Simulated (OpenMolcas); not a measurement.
# Mn³⁺ with 4 ligands (chloride): CASSCF and CASPT2 levels and susceptibility, part 2 of 2

Aim: the ligand-field states of Mn³⁺ in this surrounding, its lowest levels with spin-orbit coupling and its magnetic susceptibility.

OpenMolcas 26.06; ANO-RCC-VTZP, DKH2, active space 4 electrons in 5 orbitals (3d), orbitals: per spin and parity. Surroundings: 4 ligands (chloride) in tetrahedron coordination (Td) at 2.38 Å. A charge of +0.25 e stands 3.2 Å behind each ligand. Ligand basis ANO-RCC-VDZP. Earlier steps stand in the parts before.

**8. CASPT2: IPEA 0, imaginary shift 0.1 (closed shells correlated: 3s 3p of the metal, with ligand shells; the Frozen line counts the rest)**

The input, a.inp:

```
>>> COPY JOB001 $Project.JobIph
&CASPT2
Multistate=5 1 2 3 4 5
NoMult
Frozen=25
IPEA=0.0
Imaginary=0.1
MaxIter=60
WThr=0.0 0.3 0.05
PrWF=0.5
NoMix
>>> COPY JOB002 $Project.JobIph
&CASPT2
Multistate=45 1 2 3 4 5 6 7 8 9 10 11 12 13 14 15 16 17 18 19 20 21 22
23 24 25 26 27 28 29 30 31 32 33 34 35 36 37 38 39 40 41 42 43 44 45
NoMult
Frozen=25
IPEA=0.0
Imaginary=0.1
MaxIter=60
WThr=0.0 0.3 0.05
PrWF=0.5
NoMix
>>> COPY JOB003 $Project.JobIph
&CASPT2
Multistate=50 1 2 3 4 5 6 7 8 9 10 11 12 13 14 15 16 17 18 19 20 21 22
23 24 25 26 27 28 29 30 31 32 33 34 35 36 37 38 39 40 41 42 43 44 45 46
47 48 49 50
NoMult
Frozen=25
IPEA=0.0
Imaginary=0.1
MaxIter=60
WThr=0.0 0.3 0.05
PrWF=0.5
NoMix
```

What it wrote:

```text
Orbital specifications:
      -----------------------

      Symmetry species                           1
                                                 a
      Frozen orbitals                           25
      Inactive orbitals                         20
      Active orbitals                            5
      Secondary orbitals                        81
      Deleted orbitals                           0
      Number of basis functions                131
Type of calculation                        SS-CASPT2
      Fock operator                              state-specific
      IPEA shift                                 0.00
      Real shift                                 0.00
      Imaginary shift                            0.10
      The input orbitals will be transformed to quasi-canonical
Reference energy:       -3001.4043451281
      E2 (Non-variational):      -1.1247697427
      Shift correction:          -0.0051234263
      E2 (Variational):          -1.1298931690
      Total energy:           -3002.5342382972
      Residual norm:              0.0000003958
      Reference weight:           0.68775
      Contributions to the CASPT2 correlation energy
      Active & Virtual Only:         -0.0457247896
      One Inactive Excited:          -0.2518080689
      Two Inactive Excited:          -0.8272368841
Reference energy:       -3001.4043451281
      E2 (Non-variational):      -1.1247505282
      Shift correction:          -0.0051255305
      E2 (Variational):          -1.1298760586
      Total energy:           -3002.5342211868
      Residual norm:              0.0000009895
      Reference weight:           0.68779
      Contributions to the CASPT2 correlation energy
      Active & Virtual Only:         -0.0457251406
      One Inactive Excited:          -0.2517996321
      Two Inactive Excited:          -0.8272257555
::    CASPT2 Root  1     Total energy:  -3002.53423830
::    CASPT2 Root  2     Total energy:  -3002.53422119
::    CASPT2 Root  3     Total energy:  -3002.53420892
::    CASPT2 Root  4     Total energy:  -3002.51367971
::    CASPT2 Root  5     Total energy:  -3002.51369629
Orbital specifications:
      -----------------------

      Symmetry species                           1
                                                 a
      Frozen orbitals                           25
      Inactive orbitals                         20
      Active orbitals                            5
      Secondary orbitals                        81
      Deleted orbitals                           0
      Number of basis functions                131
Type of calculation                        SS-CASPT2
      Fock operator                              state-specific
      IPEA shift                                 0.00
      Real shift                                 0.00
      Imaginary shift                            0.10
      The input orbitals will be transformed to quasi-canonical
Reference energy:       -3001.3169811195
      E2 (Non-variational):      -1.1609256437
      Shift correction:          -0.0026864784
      E2 (Variational):          -1.1636121221
      Total energy:           -3002.4805932416
      Residual norm:              0.0000007135
      Reference weight:           0.69782
      Contributions to the CASPT2 correlation energy
      Active & Virtual Only:         -0.0521360589
      One Inactive Excited:          -0.2642062589
      Two Inactive Excited:          -0.8445833259
Reference energy:       -3001.3169811194
      E2 (Non-variational):      -1.1605496638
      Shift correction:          -0.0027409257
      E2 (Variational):          -1.1632905895
      Total energy:           -3002.4802717089
      Residual norm:              0.0000008209
      Reference weight:           0.69803
      Contributions to the CASPT2 correlation energy
      Active & Virtual Only:         -0.0520757614
      One Inactive Excited:          -0.2640481498
      Two Inactive Excited:          -0.8444257526
::    CASPT2 Root  1     Total energy:  -3002.48059324
::    CASPT2 Root  2     Total energy:  -3002.48027171
::    CASPT2 Root  3     Total energy:  -3002.47944463
::    CASPT2 Root  4     Total energy:  -3002.47310014
::    CASPT2 Root  5     Total energy:  -3002.47690491
::    CASPT2 Root  6     Total energy:  -3002.47389875
::    CASPT2 Root  7     Total energy:  -3002.47552293
::    CASPT2 Root  8     Total energy:  -3002.47368137
::    CASPT2 Root  9     Total energy:  -3002.47378382
::    CASPT2 Root 10     Total energy:  -3002.46748055
::    CASPT2 Root 11     Total energy:  -3002.46980142
::    CASPT2 Root 12     Total energy:  -3002.46774893
::    CASPT2 Root 13     Total energy:  -3002.46744666
::    CASPT2 Root 14     Total energy:  -3002.46352873
::    CASPT2 Root 15     Total energy:  -3002.46881714
::    CASPT2 Root 16     Total energy:  -3002.46890865
::    CASPT2 Root 17     Total energy:  -3002.46887508
::    CASPT2 Root 18     Total energy:  -3002.44880336
::    CASPT2 Root 19     Total energy:  -3002.44981839
::    CASPT2 Root 20     Total energy:  -3002.44877030
::    CASPT2 Root 21     Total energy:  -3002.45801430
::    CASPT2 Root 22     Total energy:  -3002.45864533
::    CASPT2 Root 23     Total energy:  -3002.45785606
::    CASPT2 Root 24     Total energy:  -3002.45963692
::    CASPT2 Root 25     Total energy:  -3002.44661475
::    CASPT2 Root 26     Total energy:  -3002.44771297
::    CASPT2 Root 27     Total energy:  -3002.43966137
::    CASPT2 Root 28     Total energy:  -3002.40967504
::    CASPT2 Root 29     Total energy:  -3002.40944756
::    CASPT2 Root 30     Total energy:  -3002.40959900
Orbital specifications:
      -----------------------

      Symmetry species                           1
                                                 a
      Frozen orbitals                           25
      Inactive orbitals                         20
      Active orbitals                            5
      Secondary orbitals                        81
      Deleted orbitals                           0
      Number of basis functions                131
Type of calculation                        SS-CASPT2
      Fock operator                              state-specific
      IPEA shift                                 0.00
      Real shift                                 0.00
      Imaginary shift                            0.10
      The input orbitals will be transformed to quasi-canonical
Reference energy:       -3001.2837423820
      E2 (Non-variational):      -1.1643023427
      Shift correction:          -0.0020999984
      E2 (Variational):          -1.1664023410
      Total energy:           -3002.4501447231
      Residual norm:              0.0000004025
      Reference weight:           0.71055
      Contributions to the CASPT2 correlation energy
      Active & Virtual Only:         -0.0514826839
      One Inactive Excited:          -0.2629134072
      Two Inactive Excited:          -0.8499062516
Reference energy:       -3001.2730763544
      E2 (Non-variational):      -1.1805740304
      Shift correction:          -0.0029908355
      E2 (Variational):          -1.1835648658
      Total energy:           -3002.4566412202
      Residual norm:              0.0000007135
      Reference weight:           0.69096
      Contributions to the CASPT2 correlation energy
      Active & Virtual Only:         -0.0522378506
      One Inactive Excited:          -0.2752906039
      Two Inactive Excited:          -0.8530455759
::    CASPT2 Root  1     Total energy:  -3002.45014472
::    CASPT2 Root  2     Total energy:  -3002.45664122
::    CASPT2 Root  3     Total energy:  -3002.45743743
::    CASPT2 Root  4     Total energy:  -3002.45496199
::    CASPT2 Root  5     Total energy:  -3002.45183170
::    CASPT2 Root  6     Total energy:  -3002.45216312
::    CASPT2 Root  7     Total energy:  -3002.45190159
::    CASPT2 Root  8     Total energy:  -3002.44487890
::    CASPT2 Root  9     Total energy:  -3002.44065022
::    CASPT2 Root 10     Total energy:  -3002.45769854
::    CASPT2 Root 11     Total energy:  -3002.44124525
::    CASPT2 Root 12     Total energy:  -3002.44103955
::    CASPT2 Root 13     Total energy:  -3002.44101832
::    CASPT2 Root 14     Total energy:  -3002.44224941
::    CASPT2 Root 15     Total energy:  -3002.43978473
::    CASPT2 Root 16     Total energy:  -3002.44267331
::    CASPT2 Root 17     Total energy:  -3002.44044428
::    CASPT2 Root 18     Total energy:  -3002.42577313
::    CASPT2 Root 19     Total energy:  -3002.42570721
::    CASPT2 Root 20     Total energy:  -3002.41773452
::    CASPT2 Root 21     Total energy:  -3002.41673493
::    CASPT2 Root 22     Total energy:  -3002.41545090
::    CASPT2 Root 23     Total energy:  -3002.42214109
::    CASPT2 Root 24     Total energy:  -3002.42368623
::    CASPT2 Root 25     Total energy:  -3002.42265560
::    CASPT2 Root 26     Total energy:  -3002.42240894
::    CASPT2 Root 27     Total energy:  -3002.39143051
::    CASPT2 Root 28     Total energy:  -3002.38972923
::    CASPT2 Root 29     Total energy:  -3002.40428771
::    CASPT2 Root 30     Total energy:  -3002.39508686
```

This run took 10 min in all on 1 thread of Intel Xeon 6975P-C (Granite Rapids), shared host.

SS-CASPT2: lowest energy less the reference's lowest, -1.1299 hartree; reference weights 0.640 to 0.711.

States without spin-orbit coupling:

```csv
state,degeneracy,E (cm-1)
5T2,3,0
5E,2,4507
3T1,3,11878
3T2,3,13078
3T1,3,13145
3T2,3,14344
3E,2,14394
3T1,3,14920
3A2,1,16370
3T2,3,16691
1A1,1,16795
1T1,3,17092
1T2,3,18053
1A1,1,18453
3T1,3,18676
3E,2,19107
1E,2,20073
1T2,3,20364
1A2,1,20406
1T1,3,20467
3T2,3,20600
3A1,1,20754
1E,2,23809
3E,2,24183
```

With spin-orbit coupling:

| E (cm-1) | Degeneracy | Label | 2S+1 |
| --- | --- | --- | --- |
| 0 | 1 | A1 | 5 |
| 29 | 3 | T1 | 5 |
| 55 | 3 | T2 | 5 |
| 270 | 2 | E | 5 |
| 280 | 3 | T1 | 5 |
| 440 | 3 | T2 | 5 |
| 4720 | 1 | A2 | 5 |
| 4730 | 3 | T2 | 5 |
| 4730 | 2 | E | 5 |
| 4740 | 3 | T1 | 5 |
| 4740 | 1 | A1 | 5 |
| 11730 | 1 | A1 | 3 |
| 11980 | 3 | T1 | 3 |
| 12150 | 2 | E | 3 |
| 12180 | 3 | T2 | 3 |
| 13190 | 3 | T1 | 3 |
| 13240 | 2 | E | 3 |
| 13250 | 3 | T2 | 3 |
| 13280 | 3 | T1 | 3 |
| 13320 | 1 | A2 | 3 |
| 13330 | 1 | A1 | 3 |
| 13330 | 2 | E | 3 |
| 13380 | 3 | T2 | 3 |
| 14180 | 1 | A2 | 3 |

Powder χT (cm³ K/mol): 0.16 at 2 K, 0.39 at 5 K, 0.77 at 10 K, 1.26 at 20 K, 1.68 at 50 K, 1.92 at 100 K, 2.11 at 150 K, 2.27 at 200 K, 2.39 at 250 K, 2.49 at 300 K.

**9. The methods side by side**

A. CASSCF
B. SS-CASPT2, IPEA 0.25, imaginary shift 0.1 (closed shells correlated: 3s 3p of the metal, with ligand shells; the Frozen line counts the rest)
C. SS-CASPT2, IPEA 0, imaginary shift 0.1 (closed shells correlated: 3s 3p of the metal, with ligand shells; the Frozen line counts the rest)

```csv
method,ground state,first state of that spin (cm-1),first gap with spin-orbit (cm-1),χT at 300 K
A,5T2,5E 4667,24.0,2.50
B,5T2,5E 6589,23.4,2.52
C,5T2,5E 4507,29.1,2.49
```

**10. Outcome**

This closing draws on all 2 parts.

```
                                            quantity                                                                                                                                          value
                                              method  SS-CASPT2, IPEA 0.25, imaginary shift 0.1 (closed shells correlated: 3s 3p of the metal, with ligand shells; the Frozen line counts the rest)
                              spin-free ground state                                                                                                                5T2, 3-fold in its orbital part
first state of the same spin within the active space                                                                                                                                5E at 6590 cm⁻¹
                                        lowest level                                                                                                                                      1-fold A1
                                          next level                                                                                                                                      23.4 cm⁻¹
                                         χT at 300 K                                                                                                                                 2.52 cm³ K/mol
                           effective moment at 300 K                                                                                                                                        4.49 μB
```

Cost by method:

```csv
method,time of its own steps,time with the reference
A. CASSCF,61 s,61 s
"B. SS-CASPT2, IPEA 0.25, imaginary shift 0.1, +3s 3p",9.5 min,10 min
"C. SS-CASPT2, IPEA 0, imaginary shift 0.1, +3s 3p",10 min,11 min
```

Times are of one thread on a shared host.

What this shows: The spin-free ground state (5T2) is 3-fold and keeps the highest spin of the shell. χT at 300 K is 2.52, against 3.01 cm³ K/mol for the spin alone, so spin-orbit coupling lowers it. An active space of the d shell alone favours high spin; real ions in strong fields can be low spin. CASPT2 does not keep the components of a term degenerate, and the means are used.
